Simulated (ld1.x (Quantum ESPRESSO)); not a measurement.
**Ce: variants of one ultrasoft potential**

Aim: generate and test one potential in full, then change one design choice at a time and see what happens to hardness, ghosts and transferability.

Method: ld1.x (Quantum ESPRESSO) 7.5, LDA (PZ), scalar-relativistic.

1 further run of the same task is left out (set aside as unsound or not needed).

### Step 1. The atom and the settings

The settings as typed:

- element: cerium (Ce, Z = 58)
- type: ultrasoft
- frozen core: [Kr] 4d10
- valence charge: 12
- reference configuration: 4f1 5s2 5p6 5d1 6s2 6p0
- partial waves: 5s (bound): rcut 2.35, rcutus 2.55 bohr; 6s (bound): rcut 2.35, rcutus 2.55 bohr; 5p (bound): rcut 2.55, rcutus 2.85 bohr; 6p (bound, empty): rcut 2.55, rcutus 2.85 bohr; 5d (bound): rcut 2.10, rcutus 2.45 bohr; 5d channel at 0.55 Ry: rcut 2.10, rcutus 2.45 bohr; 4f (bound): rcut 1.00, rcutus 1.15 bohr; 4f channel at -0.05 Ry: rcut 1.00, rcutus 1.15 bohr
- local potential: all-electron potential smoothed inside 1.35 bohr (lloc = -1)
- core correction: Bessel-smoothed model core inside 0.85 bohr
- augmentation charge: PSQ, inside the norm-conserving radii

An earlier all-electron run gives the scale for the radii.

All-electron outer shells of the reference configuration (LDA (PZ), scalar-relativistic, ld1.x):

| shell | level (eV) | outermost node (bohr) | outermost maximum (bohr) |
| --- | --- | --- | --- |
| 4p | -210.63 | 0.33 | 0.62 |
| 4d | -110.44 | 0.31 | 0.66 |
| 5s | -40.72 | 0.75 | 1.37 |
| 5p | -23.30 | 0.81 | 1.53 |
| 4f | -5.61 | – | 0.71 |
| 6s | -3.89 | 1.81 | 3.68 |
| 5d | -3.18 | 0.92 | 2.18 |
| 6p | -1.41 | 2.15 | 4.90 |

### Step 2. Generation of the first potential

Ce.in

```
 &input
   title='Ce', zed=58., rel=1, dft='PZ', iswitch=3,
   config='[Xe] 4f1 5d1 6s2 6p0',
   nld=4, rlderiv=3.10, eminld=-5.0, emaxld=5.0, deld=0.02
 /
 &inputp
   pseudotype=3, tm=.true., lloc=-1, rcloc=1.35,
   nlcc=.true., new_core_ps=.true., rcore=0.85,
   which_augfun='PSQ', rmatch_augfun_nc=.true.,
   file_pseudopw='Ce.UPF', file_wfcaegen='ae.wfc', file_wfcncgen='nc.wfc', file_beta='beta', file_chi='chi', file_wfcusgen='us.wfc'
 /
8
5S  1  0   2.00   0.00  2.35  2.55  0.0
6S  2  0   2.00   0.00  2.35  2.55  0.0
5P  2  1   6.00   0.00  2.55  2.85  0.0
6P  3  1   0.00   0.00  2.55  2.85  0.0
5D  3  2   1.00   0.00  2.10  2.45  0.0
5D  3  2   0.00   0.55  2.10  2.45  0.0
4F  4  3   1.00   0.00  1.00  1.15  0.0
4F  4  3   0.00  -0.05  1.00  1.15  0.0
 &test
   configts(1)='4f1 5s2 5p6 5d1 6s2 6p0'
 /
```

Run with:

```sh
$ ld1.x < Ce.in > Ce.out
```

Output in Ce.out (without the banner and most projector matrices):

```text
     Program LD1 v.7.5
     --------------------------- All-electron run ----------------------------

     Ce
     scalar relativistic calculation

     atomic number is 58.00
     dft =PZ   lsd =0 sic =0 latt =0  beta=0.20 tr2=1.0E-14
     Exchange-correlation= PZ
                           (   1   1   0   0   0   0   0)
     mesh =1255 r(mesh) = 100.94310 a.u. xmin = -7.00 dx = 0.01250
     1 Ry =  13.60569312 eV, c = 137.03599908

     n l     nl                  e(Ry)          e(Ha)          e(eV)
     1 0     1S 1( 2.00)     -2956.8433     -1478.4216    -40229.9022
     2 0     2S 1( 2.00)      -473.5142      -236.7571     -6442.4895
     2 1     2P 1( 6.00)      -424.2900      -212.1450     -5772.7598
     3 0     3S 1( 2.00)      -101.9295       -50.9647     -1386.8211
     3 1     3P 1( 6.00)       -86.2732       -43.1366     -1173.8062
     4 0     4S 1( 2.00)       -20.5960       -10.2980      -280.2223
     4 1     4P 1( 6.00)       -15.4807        -7.7404      -210.6263
     3 2     3D 1(10.00)       -63.9749       -31.9874      -870.4224
     5 0     5S 1( 2.00)        -2.9931        -1.4965       -40.7227
     5 1     5P 1( 6.00)        -1.7124        -0.8562       -23.2990
     4 2     4D 1(10.00)        -8.1169        -4.0585      -110.4361
     4 3     4F 1( 1.00)        -0.4123        -0.2061        -5.6096
     5 2     5D 1( 1.00)        -0.2340        -0.1170        -3.1835
     6 0     6S 1( 2.00)        -0.2856        -0.1428        -3.8859
     6 1     6P 1( 0.00)        -0.1037        -0.0519        -1.4116

     final scf error:  9.7E-15 reached in  29 iterations

     Etot =  -17707.775999 Ry,   -8853.887999 Ha, -240926.566130 eV

     Ekin =   18764.819858 Ry,    9382.409929 Ha,  255308.380501 eV
     Encl =  -42907.120808 Ry,  -21453.560404 Ha, -583781.118502 eV
     Eh   =    6839.715353 Ry,    3419.857677 Ha,   93059.068145 eV
     Exc  =    -405.190403 Ry,    -202.595201 Ha,   -5512.896274 eV

     normalization and overlap integrals

     s(1S/1S) =  1.000000  <r> =   0.0246  <r2> =    0.0008  r(max) =   0.0158
     s(2S/2S) =  1.000000  <r> =   0.1053  <r2> =    0.0131  r(max) =   0.0887
     s(2P/2P) =  1.000000  <r> =   0.0924  <r2> =    0.0104  r(max) =   0.0717
     s(3S/3S) =  1.000000  <r> =   0.2790  <r2> =    0.0889  r(max) =   0.2534
     s(3P/3P) =  1.000000  <r> =   0.2770  <r2> =    0.0889  r(max) =   0.2502
     s(4S/4S) =  1.000000  <r> =   0.6377  <r2> =    0.4589  r(max) =   0.5928
     s(4P/4P) =  1.000000  <r> =   0.6752  <r2> =    0.5185  r(max) =   0.6154
     s(3D/3D) =  1.000000  <r> =   0.2537  <r2> =    0.0759  r(max) =   0.2049
     s(5S/5S) =  1.000000  <r> =   1.5148  <r2> =    2.5796  r(max) =   1.3697
     s(5P/5P) =  1.000000  <r> =   1.7601  <r2> =    3.5154  r(max) =   1.5327
     s(4D/4D) =  1.000000  <r> =   0.7448  <r2> =    0.6434  r(max) =   0.6551
     s(4F/4F) =  1.000000  <r> =   1.1023  <r2> =    1.6174  r(max) =   0.7061
     s(5D/5D) =  1.000000  <r> =   2.9467  <r2> =   10.4843  r(max) =   2.1751
     s(6S/6S) =  1.000000  <r> =   4.2993  <r2> =   20.9289  r(max) =   3.6769
     s(6P/6P) =  1.000000  <r> =   5.8231  <r2> =   38.7733  r(max) =   4.9016

     ------------------------ End of All-electron run ------------------------

     --------------------- Generating US pseudopotential ---------------------

      Generating local potential from pseudized AE potential:
      Matching radius rcloc =   1.3500

      Local pseudo, rcloc= 1.336 Estimated cut-off energy=    13.83 Ry

      Computing core charge for nlcc:

       r > 0.85 : true rho core
      Core charge pseudized with two Bessel functions
      Integrated core pseudo-charge :  26.90
      Wfc-us  5S rcutus= 2.559  Estimated cut-off energy=     8.57 Ry
      Wfc-us  6S rcutus= 2.559  Estimated cut-off energy=    17.38 Ry
      Wfc-us  5P rcutus= 2.828  Estimated cut-off energy=    10.74 Ry
      Wfc-us  6P rcutus= 2.828  Estimated cut-off energy=    19.93 Ry
      Wfc-us  5D rcutus= 2.434  Estimated cut-off energy=    18.94 Ry
      Wfc-us  5D rcutus= 2.434  Estimated cut-off energy=    21.08 Ry
      Wfc-us  4F rcutus= 1.150  Estimated cut-off energy=   118.02 Ry
      Wfc-us  4F rcutus= 1.150  Estimated cut-off energy=   119.68 Ry

     Q pseudized with Bessel functions
     Expected ecutrho=     635.8057 due to l1=  3   l2=  3

     ------------------- End of pseudopotential generation -------------------

     [... the all-electron block is printed once more ...]


     Computing logarithmic derivative in   3.10597
     Computing logarithmic derivative in   3.10597
     Computing the partial wave expansion
     R is outside the sphere for l=    0 j= 0.00
     R is outside the sphere for l=    0 j= 0.00
     R is outside the sphere for l=    1 j= 0.00
     R is outside the sphere for l=    1 j= 0.00
     R is outside the sphere for l=    2 j= 0.00
     R is outside the sphere for l=    2 j= 0.00
     R is outside the sphere for l=    3 j= 0.00
     R is outside the sphere for l=    3 j= 0.00

     ---------------------- Testing the pseudopotential ----------------------

     Ce
     scalar relativistic calculation

     atomic number is 58.00   valence charge is 12.00
     dft =PZ   lsd =0 sic =0 latt =0  beta=0.20 tr2=1.0E-14
     mesh =1255 r(mesh) = 100.94310 xmin = -7.00 dx = 0.01250

     n l     nl             e AE (Ry)        e PS (Ry)    De AE-PS (Ry)
     4 3     4F   1( 1.00)       -0.41230       -0.41207       -0.00023
     1 0     5S   1( 2.00)       -2.99306       -2.99294       -0.00012
     2 1     5P   1( 6.00)       -1.71244       -1.71236       -0.00008
     3 2     5D   1( 1.00)       -0.23398       -0.23397       -0.00001
     2 0     6S   1( 2.00)       -0.28561       -0.28560       -0.00001
     3 1     6P   1( 0.00)       -0.10375       -0.10376        0.00001

     eps = 4.7E-16  iter = 13

     Etot =  -17707.775999 Ry,   -8853.887999 Ha, -240926.566130 eV
     Etotps =  -166.580129 Ry,     -83.290064 Ha,   -2266.438111 eV

     Ekin =      28.090996 Ry,      14.045498 Ha,     382.197466 eV
     Encl =    -187.848123 Ry,     -93.924061 Ha,   -2555.803909 eV
     Ehrt =      64.637802 Ry,      32.318901 Ha,     879.442096 eV
     Ecxc =    -101.921505 Ry,     -50.960753 Ha,   -1386.712721 eV
     (Ecc =     -86.367833 Ry,     -43.183917 Ha,   -1175.094237 eV)
     Epseu=      30.460701 Ry,      15.230351 Ha,     414.438956 eV

     ---------------------- End of pseudopotential test ----------------------
```

Run time: 3.3 s. Hardware: 1 thread, shared host. (Generation and the later configuration tests together.)

All-electron and pseudo partial waves u(r) = r·R(r), from the program's wave files:

```csv
r (bohr),6p AE,6p PS
0.143,0.0489,0.0166
0.285,0.0307,0.0636
0.428,-0.0937,0.1342
0.570,-0.1136,0.2169
0.713,-0.0484,0.3005
0.855,0.0418,0.3718
0.998,0.1211,0.4218
1.140,0.1737,0.4434
1.283,0.1983,0.4350
1.425,0.1981,0.3988
1.568,0.1786,0.3396
1.710,0.1454,0.2661
1.853,0.1029,0.1854
1.995,0.0555,0.1058
2.138,0.0054,0.0316
2.280,-0.0447,-0.0337
2.423,-0.0938,-0.0906
2.565,-0.1403,-0.1399
2.708,-0.1842,-0.1842
2.850,-0.2245,-0.2245
2.992,-0.2614,-0.2614
3.135,-0.2951,-0.2951
3.278,-0.3251,-0.3251
3.420,-0.3516,-0.3516
3.563,-0.3749,-0.3749
3.705,-0.3950,-0.3950
```

### Step 3. Transferability test

Ce.test.in

```
 &input
   title='Ce', zed=58., rel=1, dft='PZ', iswitch=2,
   config='[Xe] 4f1 5d1 6s2 6p0'
 /
 &test
   file_pseudo='Ce.UPF', nconf=10,
   configts(1)='4f1 5s2 5p6 5d1 6s2 6p0',
   configts(2)='4f1 5s2 5p6 5d1 6s1 6p0',
   configts(3)='4f1 5s2 5p6 5d1 6s0 6p0',
   configts(4)='4f1 5s2 5p6 5d0 6s0 6p0',
   configts(5)='4f1 5s2 5p6 5d2 6s1 6p0',
   configts(6)='4f1 5s2 5p6 5d0 6s2 6p0',
   configts(7)='4f2 5s2 5p6 5d1 6s0 6p0',
   configts(8)='4f1 5s2 5p6 5d0 6s2 6p1',
   configts(9)='4f1 5s2 5p6 5d1 6s2 6p0', lsdts(9)=1,
   configts(10)='4f1 5s2 5p6 5d1 6s1 6p0', lsdts(10)=1
 /
```

Run with:

```sh
$ ld1.x < Ce.test.in > Ce.test.out
```

Ce.test.out, the pseudopotential blocks, shortened:

```text
     ---------------------- Testing the pseudopotential ----------------------

     Ce
     scalar relativistic calculation

     atomic number is 58.00   valence charge is 12.00
     dft =PZ   lsd =0 sic =0 latt =0  beta=0.20 tr2=1.0E-14
     mesh =1255 r(mesh) = 100.94310 xmin = -7.00 dx = 0.01250

     n l     nl             e AE (Ry)        e PS (Ry)    De AE-PS (Ry)
     4 3     4F   1( 1.00)       -0.41230       -0.41207       -0.00023
     1 0     5S   1( 2.00)       -2.99306       -2.99294       -0.00012
     2 1     5P   1( 6.00)       -1.71244       -1.71236       -0.00008
     3 2     5D   1( 1.00)       -0.23398       -0.23397       -0.00001
     2 0     6S   1( 2.00)       -0.28561       -0.28560       -0.00001
     3 1     6P   1( 0.00)       -0.10375       -0.10376        0.00001

     eps = 4.6E-16  iter = 13

     Etot =  -17707.775999 Ry,   -8853.887999 Ha, -240926.566130 eV
     Etotps =  -166.580129 Ry,     -83.290064 Ha,   -2266.438111 eV

     Ekin =      28.090996 Ry,      14.045498 Ha,     382.197466 eV
     Encl =    -187.848123 Ry,     -93.924061 Ha,   -2555.803909 eV
     Ehrt =      64.637802 Ry,      32.318901 Ha,     879.442096 eV
     Ecxc =    -101.921505 Ry,     -50.960753 Ha,   -1386.712721 eV
     (Ecc =     -86.367833 Ry,     -43.183917 Ha,   -1175.094237 eV)
     Epseu=      30.460701 Ry,      15.230351 Ha,     414.438956 eV

     ---------------------- End of pseudopotential test ----------------------

     ---------------------- Testing the pseudopotential ----------------------

     Ce
     [...]
     n l     nl             e AE (Ry)        e PS (Ry)    De AE-PS (Ry)
     4 3     4F   1( 1.00)       -0.85206       -0.94822        0.09616  !
     1 0     5S   1( 2.00)       -3.43255       -3.49216        0.05961  !
     2 1     5P   1( 6.00)       -2.15005       -2.18864        0.03859  !
     3 2     5D   1( 1.00)       -0.64338       -0.65217        0.00879  !
     2 0     6S   1( 1.00)       -0.64334       -0.65167        0.00834  !
     3 1     6P   1( 0.00)       -0.41272       -0.40767       -0.00505  !

     eps = 5.2E-15  iter = 26

     Etot =  -17707.315127 Ry,   -8853.657563 Ha, -240920.295644 eV
     Etotps =  -166.116690 Ry,     -83.058345 Ha,   -2260.132708 eV
     dEtot_ae =       0.460872 Ry
     dEtot_ps =       0.463439 Ry,   Delta E=      -0.002566 Ry

     [...]
     ---------------------- End of pseudopotential test ----------------------
```

8 tests gave no usable energy difference (4f1 5s2 5p6 5d1 6s0 6p0; 4f1 5s2 5p6 5d0 6s0 6p0; 4f1 5s2 5p6 5d2 6s1 6p0; 4f1 5s2 5p6 5d0 6s2 6p0; others); the test run stopped with "negative rho".

Energies count from the reference configuration 4f1 5s2 5p6 5d1 6s2 6p0; the error is all-electron less pseudo. The frozen-core shift comes from a second all-electron run, not shown, with the core orbitals held at their reference shape; it is that run's ΔE less the relaxed one.

```csv
valence configuration,charge,ΔE all-electron (eV),error AE − PS (meV),frozen-core shift (meV)
4f1 5s2 5p6 5d1 6s1 6p0,+1,6.270,-35,+1.0
```

### Step 4. Does it scatter like the atom?

Taken from the files of the generation run. The phase is arctan(r·u′/u) with u = r·R, unwrapped, with energies in Ry. A pole is an energy at which the radial function vanishes at the test radius. The pseudo phase is shifted by a multiple of π to meet the all-electron one at the reference energy. Levels narrower than the energy grid can be missing from the poles. Left out: p, where the overlap operator is not positive , so their phases aren't trusted. The last column is the largest difference on the grid between −1 and +1 Ry.

```tsv
channel	radius (bohr)	reference (Ry)	poles AE	poles PS	window around the reference with phases within 0.05 rad (Ry)	largest difference near zero (rad)
s	3.11	-0.29	-2.93, 2.45	-2.93, 2.62	below 4.1	0.008
d	3.11	-0.23	0.50	0.50	below 2.5	0.000
f	3.11	-0.41	-0.37, 3.01	-0.37, 3.01	the whole range	0.001
```

Phases (rad) along the scan:

```csv
E (Ry),s AE,s PS,d AE,d PS
-5.00,1.406,1.407,1.422,1.422
-4.48,1.391,1.392,1.413,1.413
-3.96,1.369,1.370,1.401,1.401
-3.44,1.315,1.316,1.387,1.387
-2.92,-1.582,-1.582,1.369,1.369
-2.40,-1.764,-1.764,1.343,1.343
-1.88,-1.821,-1.820,1.303,1.303
-1.36,-1.891,-1.890,1.230,1.230
-0.84,-2.017,-2.017,1.031,1.031
-0.32,-2.350,-2.350,-0.339,-0.339
0.20,-3.481,-3.476,-1.439,-1.439
0.72,-4.299,-4.291,-1.631,-1.631
1.24,-4.532,-4.524,-1.743,-1.743
1.76,-4.635,-4.625,-1.878,-1.880
2.28,-4.696,-4.684,-2.191,-2.205
2.80,-4.743,-4.726,-3.405,-3.495
3.32,-4.785,-4.761,-4.285,-4.326
3.84,-4.831,-4.794,-4.506,-4.535
4.36,-4.892,-4.829,-4.601,-4.630
4.88,-4.997,-4.871,-4.656,-4.692
```

### Step 5. Plane-wave convergence, by spherical Bessel functions

This step uses the generator's waves and projectors in a separate script. Basis: spherical Bessel functions vanishing at 20 bohr, q² up to the cutoff; potential fixed at the reference.

No cutoffs are read. The overlap operator is not positive in p (lowest eigenvalue -0.347), so the test is not defined there. Ghost test: ghost state, bound below the all-electron valence or empty levels of the same l: s at -99.2 eV (p not tested).

### Step 6. Variant: waves 5d (bound): rcut 2.10, rcutus 2.82 bohr; 5d channel at 0.55 Ry: rcut 2.10, rcutus …

In full, the change is: waves 5d (bound): rcut 2.10, rcutus 2.82 bohr; 5d channel at 0.55 Ry: rcut 2.10, rcutus 2.82 bohr.

Ce.in, as its differences from that of step 2:

```diff
@@ -16,4 +16,4 @@
 6P  3  1   0.00   0.00  2.55  2.85  0.0
-5D  3  2   1.00   0.00  2.10  2.45  0.0
-5D  3  2   0.00   0.55  2.10  2.45  0.0
+5D  3  2   1.00   0.00  2.10  2.82  0.0
+5D  3  2   0.00   0.55  2.10  2.82  0.0
 4F  4  3   1.00   0.00  1.00  1.15  0.0
```

Run with:

```sh
$ ld1.x < Ce.in > Ce.out
```

Output in Ce.out (without the banner and most projector matrices):

```text
     Program LD1 v.7.5
     [... all-electron run as in step 2 ...]


     --------------------- Generating US pseudopotential ---------------------

      Generating local potential from pseudized AE potential:
      Matching radius rcloc =   1.3500

      Local pseudo, rcloc= 1.336 Estimated cut-off energy=    13.83 Ry

      Computing core charge for nlcc:

       r > 0.85 : true rho core
      Core charge pseudized with two Bessel functions
      Integrated core pseudo-charge :  26.90
      Wfc-us  5S rcutus= 2.559  Estimated cut-off energy=     8.57 Ry
      Wfc-us  6S rcutus= 2.559  Estimated cut-off energy=    17.38 Ry
      Wfc-us  5P rcutus= 2.828  Estimated cut-off energy=    10.74 Ry
      Wfc-us  6P rcutus= 2.828  Estimated cut-off energy=    19.93 Ry
      Wfc-us  5D rcutus= 2.828  Estimated cut-off energy=    14.24 Ry
      Wfc-us  5D rcutus= 2.828  Estimated cut-off energy=    18.13 Ry
      Wfc-us  4F rcutus= 1.150  Estimated cut-off energy=   118.02 Ry
      Wfc-us  4F rcutus= 1.150  Estimated cut-off energy=   119.68 Ry

     Q pseudized with Bessel functions
     Expected ecutrho=     635.8057 due to l1=  3   l2=  3

     ------------------- End of pseudopotential generation -------------------

     [... all-electron run as in step 2 ...]


     Computing logarithmic derivative in   3.10597
     Computing logarithmic derivative in   3.10597
     Computing the partial wave expansion
     R is outside the sphere for l=    0 j= 0.00
     R is outside the sphere for l=    0 j= 0.00
     R is outside the sphere for l=    1 j= 0.00
     R is outside the sphere for l=    1 j= 0.00
     R is outside the sphere for l=    2 j= 0.00
     R is outside the sphere for l=    2 j= 0.00
     R is outside the sphere for l=    3 j= 0.00
     R is outside the sphere for l=    3 j= 0.00

     ---------------------- Testing the pseudopotential ----------------------

     Ce
     scalar relativistic calculation

     atomic number is 58.00   valence charge is 12.00
     dft =PZ   lsd =0 sic =0 latt =0  beta=0.20 tr2=1.0E-14
     mesh =1255 r(mesh) = 100.94310 xmin = -7.00 dx = 0.01250

     n l     nl             e AE (Ry)        e PS (Ry)    De AE-PS (Ry)
     4 3     4F   1( 1.00)       -0.41230       -0.41217       -0.00013
     1 0     5S   1( 2.00)       -2.99306       -2.99299       -0.00007
     2 1     5P   1( 6.00)       -1.71244       -1.71239       -0.00005
     3 2     5D   1( 1.00)       -0.23398       -0.23397       -0.00001
     2 0     6S   1( 2.00)       -0.28561       -0.28560       -0.00001
     3 1     6P   1( 0.00)       -0.10375       -0.10375        0.00000

     eps = 3.9E-15  iter = 12

     Etot =  -17707.775999 Ry,   -8853.887999 Ha, -240926.566130 eV
     Etotps =  -166.588677 Ry,     -83.294339 Ha,   -2266.554421 eV

     Ekin =      27.922643 Ry,      13.961322 Ha,     379.906914 eV
     Encl =    -187.904148 Ry,     -93.952074 Ha,   -2556.566178 eV
     Ehrt =      64.645349 Ry,      32.322675 Ha,     879.544785 eV
     Ecxc =    -101.929570 Ry,     -50.964785 Ha,   -1386.822456 eV
     (Ecc =     -86.367833 Ry,     -43.183917 Ha,   -1175.094237 eV)
     Epseu=      30.677049 Ry,      15.338525 Ha,     417.382515 eV

     ---------------------- End of pseudopotential test ----------------------
```

Run time: 1.5 s. Hardware: 1 thread, shared host. (Generation and the later configuration tests together.)

The test run was repeated on this file; only its results are given.

8 tests gave no usable energy difference (4f1 5s2 5p6 5d1 6s0 6p0; 4f1 5s2 5p6 5d0 6s0 6p0; 4f1 5s2 5p6 5d2 6s1 6p0; 4f1 5s2 5p6 5d0 6s2 6p0; others); the test run stopped with "negative rho".

Excitation and ionisation energies from 4f1 5s2 5p6 5d1 6s2 6p0, with the error of the potential. A star marks tests that logged a warning.

```tsv
valence configuration	charge	ΔE all-electron (eV)	error AE − PS (meV)
4f1 5s2 5p6 5d1 6s1 6p0 *	+1	6.270	-16
```

With this change the largest error in the tests that it solved is -16 meV (4f1 5s2 5p6 5d1 6s1 6p0), a bound ghost remains (s) and the overlap operator is still not positive definite.

(Part 1 of 2 ends here.)
